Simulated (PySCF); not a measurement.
# C2H5NSi (SMILES C[SiH2]C#N), step by step, part 2 of 2

PySCF 2.14.0. The steps go on from the part before.

## Step 5: The energy at HF/STO-3G (run 10)

Input file calc.py:

```python
from pyscf import gto, scf

mol = gto.M(
    atom='''
C     -1.269773     1.757954    -0.979970
Si    -0.257623    -1.041736     0.884108
C      3.121896    -1.686386     0.209641
N      5.220909    -2.051874    -0.236932
H     -1.030481     1.414766    -2.999859
H     -0.159771     3.418106    -0.463595
H     -3.261006     2.167389    -0.620238
H     -1.649601    -3.367203     0.180544
H     -0.432827    -0.619596     3.646561
''',
    max_memory=1860,
    basis='sto-3g',
    spin=0,
    verbose=3,
    unit='bohr',
)

mf = scf.RHF(mol)
mf.conv_tol = 1e-10
mf.kernel()
if not mf.converged:
    mf = mf.newton().run(mf.mo_coeff, mf.mo_occ)

etot = mf.e_tot
print('E(%s) = %.9f' % ('HF', etot))
```

On the command line:

```
$ OMP_NUM_THREADS=1 python calc.py
```

The program printed:

```text
converged SCF energy = -417.08150704586
E(HF) = -417.081507046
```

Run time: 0.64 s. Hardware: 1 thread of Arm Neoverse V2, shared host; peak memory 0.1 GiB.

## Step 6: The series

```
run                                                             level      task  integral approximation  energy (Eh)  dipole moment (D) of the reference  HOMO energy (eV)  LUMO energy (eV)  wall time
  1     PBE0-D4/def2-TZVP (density fitting with def2-universal-jkfit)  optimise    def2-universal-jkfit  -423.240833                                4.00             -9.53             -0.52    4.8 min
  3                                                    MP2/def2-TZVPP    energy                    none  -422.742209                                4.15            -12.61              2.62       90 s
  4     RI-MP2/def2-QZVPP (density fitting with def2-universal-jkfit)    energy    def2-universal-jkfit  -422.796669                                4.16            -12.61              2.14       15 s
  5                                                 PBE-D4/def2-TZVPP    energy                    none  -423.204702                                3.93             -8.21             -1.47    1.8 min
  6  r2SCAN-D4/def2-TZVPP (density fitting with def2-universal-jkfit)    energy    def2-universal-jkfit  -423.419341                                3.99             -8.51             -1.21    1.7 min
  7                                               B3LYP-D4/def2-TZVPP    energy                    none  -423.563842                                3.99             -9.29             -0.75    1.7 min
  8                                                PBE0-D4/def2-TZVPP    energy                    none  -423.242166                                4.00             -9.53             -0.52    1.7 min
  9     M06-2X/def2-TZVPP (density fitting with def2-universal-jkfit)    energy    def2-universal-jkfit  -423.445395                                4.04            -10.78              0.36    1.7 min
 10                                                         HF/STO-3G    energy                    none  -417.081507                                3.60            -10.58              9.78     0.64 s
```

## Step 7: Summary of results

What follows sums up all 2 parts.

| quantity | value |
| --- | --- |
| run 10, HF/STO-3G: total energy | -417.08151 Eh |
| run 10, HF/STO-3G: dipole moment | 3.60 D |
| run 10, HF/STO-3G: HOMO energy | -10.58 eV |
| run 10, HF/STO-3G: LUMO energy | 9.78 eV |
| run 10, HF/STO-3G: HOMO–LUMO gap | 20.36 eV |

Over runs 5, 6, 7, 8, 9, 10 the dipole moment (its size) runs from 3.60 D (HF/STO-3G) to 4.04 D (M06-2X/def2-TZVPP). The two ends differ in method and basis. Over runs 5, 6, 7, 8, 9, 10 the HOMO–LUMO gap runs from 6.75 eV (PBE-D4/def2-TZVPP) to 20.36 eV (HF/STO-3G). Totals of different functionals can't be ranked against each other. In run 10 the basis is minimal, so the values are rough. All runs together took 15 min, the longest 4.8 min.
